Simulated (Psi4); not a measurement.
**One shape, several levels: doublet CsF+**

Aim: a comparison of 4 runs (UBLYP/def2-TZVPP, USVWN5/def2-TZVPP, UMP2/def2-TZVPP, UCCSD/def2-TZVPP) of doublet CsF+. 

Program for the calculation: Psi4 1.11.

**1. The system as given**

The species is CsF+ (2 atoms), typed as a doublet with charge +1. SMILES of the parent species: `[F][Cs]`. The bond length is the one measured for the parent species. That shape belongs to the parent species and isn't relaxed for this state.

Bond lengths: F1–Cs2 2.345 Å.

**2. A single-point energy at UBLYP/def2-TZVPP (core potential) (run 1)**

Contents of job.json:

```json
{
  "schema_name": "qcschema_input",
  "schema_version": 1,
  "molecule": {
    "schema_name": "qcschema_molecule",
    "schema_version": 2,
    "symbols": ["F", "Cs"],
    "geometry": [0.0, 0.0, 0.0, 0.0, 0.0, 4.43207106],
    "molecular_charge": 1,
    "molecular_multiplicity": 2,
    "fix_symmetry": "c1"
  },
  "driver": "energy",
  "model": {
    "method": "blyp",
    "basis": "def2-TZVPP"
  },
  "keywords": {
    "reference": "uks",
    "puream": true,
    "e_convergence": 1e-09,
    "d_convergence": 1e-08,
    "scf_type": "pk",
    "dft_radial_points": 99,
    "dft_spherical_points": 590,
    "maxiter": 200,
    "scf_properties": ["LOWDIN_CHARGES", "MAYER_INDICES", "MULLIKEN_CHARGES"]
  }
}
```

Run with:

```bash
psi4 --qcschema job.json -n 1 --memory 1600MB
```

stdout:

```text
Psi4 1.11 release

   => Loading Basis Set <=

    Name: DEF2-TZVPP
    Role: ORBITAL
    Keyword: BASIS

    !!!  WARNING: ECP capability is in beta. Please check occupations closely.  !!!

         ---------------------------------------------------------
                                   SCF
                              UKS Reference
                        1 Threads,   1525 MiB Core
         ---------------------------------------------------------

  ==> Geometry <==

[... 144 lines left out ...]
   @UKS iter SAD:  -119.40605768276212   -1.19406e+02   0.00000e+00
[... 6 lines left out ...]
   @UKS iter   7:  -119.71427733215296   -1.19888e-07   2.32240e-06 DIIS
[... 14 lines left out ...]
   @S^2 Observed:                7.516436823E-01
[... 48 lines left out ...]
    Two-Electron Energy =                  80.5466747739008326
[... 29 lines left out ...]
 Dipole Z            :         30.7008293          -29.9110066            0.7898227
[... 19 lines left out ...]
  Total Bond Index:
  Irrep: 1 Size: 2 x 2

                 1                   2

    1     0.00000000000000     0.34668743868835
    2     0.34668743868835     0.00000000000000

  Alpha Contribution:
  Irrep: 1 Size: 2 x 2

                 1                   2

    1     0.00000000000000     0.05634039648009
    2     0.05634039648009     0.00000000000000

  Beta Contribution:
  Irrep: 1 Size: 2 x 2

                 1                   2

    1     0.00000000000000     0.29034704220826
    2     0.29034704220826     0.00000000000000

  Atomic Valences:

 #  #
 Irrep: 1
      1:    0.346687438688349
      2:    0.346687438688349

	total time  =          4 seconds =       0.07 minutes

    Psi4 run time: 0:00:03.97
```

The result, in JSON:

```text
{
 "driver": "energy",
 "model": {
  "method": "blyp",
  "basis": "def2-TZVPP"
 },
 "success": true,
 "return_result": -119.71427734900607,
 "properties": {
  "calcinfo_nbasis": 67,
  "calcinfo_nmo": 67,
  "calcinfo_nalpha": 9,
  "calcinfo_nbeta": 8,
  "calcinfo_natom": 2,
  "nuclear_repulsion_energy": 18.27588026081874,
  "return_energy": -119.71427734900607,
  "scf_one_electron_energy": -205.15413967742833,
  "scf_two_electron_energy": 80.54667477390083,
  "scf_xc_energy": -13.382692706297318,
  "scf_dipole_moment": [9.550819126703664e-09, 1.8543766802847575e-08, 0.7898226742685495],
  "scf_total_energy": -119.71427734900607,
  "scf_iterations": 10
 }
}
```

Wall time 5.1 s (1 thread of Intel Xeon Platinum 8488C (Sapphire Rapids), shared host); peak memory 0.43 GiB.

**3. The energy at USVWN5/def2-TZVPP (core potential) (run 2)**

Contents of csf.in:

```
memory 1600 mb

molecule {
  1 2
  F      0.000000     0.000000     0.000000
  Cs     0.000000     0.000000     2.345351
  units angstrom
  symmetry c1
  no_reorient
  no_com
}

set basis def2-TZVPP
set reference uks
set puream true
set e_convergence 1e-09
set d_convergence 1e-08
set scf_type pk
set dft_radial_points 99
set dft_spherical_points 590
set maxiter 200

E, wfn = energy('scf', dft_functional={"name": "SVWN5", "x_functionals": {"LDA_X": {}}, "c_functionals": {"LDA_C_VWN": {}}}, return_wfn=True)
oeprop(wfn, 'QUADRUPOLE', 'MAYER_INDICES', 'WIBERG_LOWDIN_INDICES', title='SCF')
print_variables()
```

Run with:

```bash
psi4 csf.in csf.out -n 1
```

csf.out:

```text
Psi4 1.11 release

   => Loading Basis Set <=

    Name: DEF2-TZVPP
    Role: ORBITAL
    Keyword: BASIS

    !!!  WARNING: ECP capability is in beta. Please check occupations closely.  !!!

         ---------------------------------------------------------
                                   SCF
                              UKS Reference
                        1 Threads,   1525 MiB Core
         ---------------------------------------------------------

  ==> Geometry <==

[... 147 lines left out ...]
   @UKS iter   2:  -119.02383721459337    5.10785e-04   2.83271e-03 ADIIS/DIIS
[... 7 lines left out ...]
   @UKS iter  10:  -119.03470794637940   -1.00897e-12   2.16861e-09 DIIS
[... 54 lines left out ...]
  @UKS Final Energy:  -119.03470794637940
[... 33 lines left out ...]
 Dipole X            :          0.0000000            0.0000000            0.0000000
[... 117 lines left out ...]
  "SCF TOTAL ENERGY"            =>    -119.034707946379
[... 5 lines left out ...]
  Array Variable Map:
  ----------------------------------------------------------------------------
  "CURRENT DIPOLE"              =>       0.000000000301 ... 4.766031891731 1 by 3
  "SCF DIPOLE"                  =>       0.000000000301 ... 4.766031891731 1 by 3
  "SCF QUADRUPOLE"              =>     -15.992215522422 ... 6.105761950583 1 by 6
  "SCF TOTAL ENERGIES"          =>    -118.744870231565 ... -119.034707946379 1 by 11

    Psi4 run time: 0:00:03.19
```

It took 4.2 s on 1 thread of Intel Xeon Platinum 8488C (Sapphire Rapids), shared host; peak memory 0.3 GiB.

Run 3 isn't shown in full; the table further down has it.

**4. The energy at UCCSD/def2-TZVPP (core potential) (run 4)**

Contents of input.dat:

```
memory 1.6 GB

molecule geom {
  1 2
  F
  Cs 1 R2

  R2 = 2.345351
  symmetry c1
  no_reorient
  no_com
}

set {
  basis def2-TZVPP
  reference uhf
  puream true
  e_convergence 1e-09
  d_convergence 1e-08
  scf_type pk
  num_frozen_docc 1
  maxiter 200
}

e, wfn = energy("ccsd", return_wfn=True)
```

Run with:

```bash
psi4 -n 1 input.dat output.dat
```

output.dat:

```text
Psi4 1.11 release

   => Loading Basis Set <=

    Name: DEF2-TZVPP
    Role: ORBITAL
    Keyword: BASIS

    !!!  WARNING: ECP capability is in beta. Please check occupations closely.  !!!

         ---------------------------------------------------------
                                   SCF
                              UHF Reference
                        1 Threads,   1525 MiB Core
         ---------------------------------------------------------

  ==> Geometry <==

[... 100 lines left out ...]
   @UHF iter   5:  -119.10820569731749   -1.13074e-03   1.92098e-04 ADIIS/DIIS
[... 8 lines left out ...]
  Energy and wave function converged.
[... 53 lines left out ...]
    One-Electron Energy =                -205.0483917518704970
[... 161 lines left out ...]
	SCF energy                   =   -119.10843407476985
[... 55 lines left out ...]
    Iterations converged.
[... 64 lines left out ...]
    Opposite-spin MP2 correlation energy      =   -0.251164934290105
    Same-spin MP2 correlation energy          =   -0.083981017439283
    Singles MP2 correlation energy            =   -0.000000000000000
    MP2 correlation energy                    =   -0.335145951729388
      * MP2 total energy                      = -119.443580026499163

    Opposite-spin CCSD correlation energy     =   -0.279223611978673
    Same-spin CCSD correlation energy         =   -0.081756017193845
    Singles CCSD correlation energy           =   -0.000000000000000
    CCSD correlation energy                   =   -0.360979629172518
      * CCSD total energy                     = -119.469413703942294

    Psi4 run time: 0:00:15.27
```

It took 17 s on 1 thread of Intel Xeon Platinum 8488C (Sapphire Rapids), shared host; peak memory 0.39 GiB.

**5. Overview of the runs**

```tsv
run	level	frozen core orbitals	mp2 type	energy (Eh)	HOMO energy (eV)	LUMO energy (eV)	⟨S²⟩	wall time
1	UBLYP/def2-TZVPP (core potential)	0	–	-119.714277	-15.46	-14.25	0.752	5.1 s
2	USVWN5/def2-TZVPP (core potential)	0	–	-119.034708	-15.47	-14.88	0.751	4.2 s
3	UMP2/def2-TZVPP (core potential)	1	conv	-119.443580	-22.66	-4.72	0.756	3.3 s
4	UCCSD/def2-TZVPP (core potential)	1	–	-119.469414	-22.66	-4.72	0.756	17 s
```

**6. What came out**

| quantity | value |
| --- | --- |
| run 4: total energy | -119.46941 Eh |
| run 4: HOMO energy (Hartree–Fock orbitals) (highest over α and β) | -22.66 eV |
| run 4: LUMO energy (Hartree–Fock orbitals) (lowest over α and β) | -4.72 eV |
| run 4: correlation energy (1 core orbital frozen) | -361.0 mEh |
| run 4: ⟨S²⟩ | 0.756 |
| run 4: T1 diagnostic | 0.019 |

What this shows: Totals of different functionals can't be ranked against each other. All runs together took 29 s, the longest 17 s.
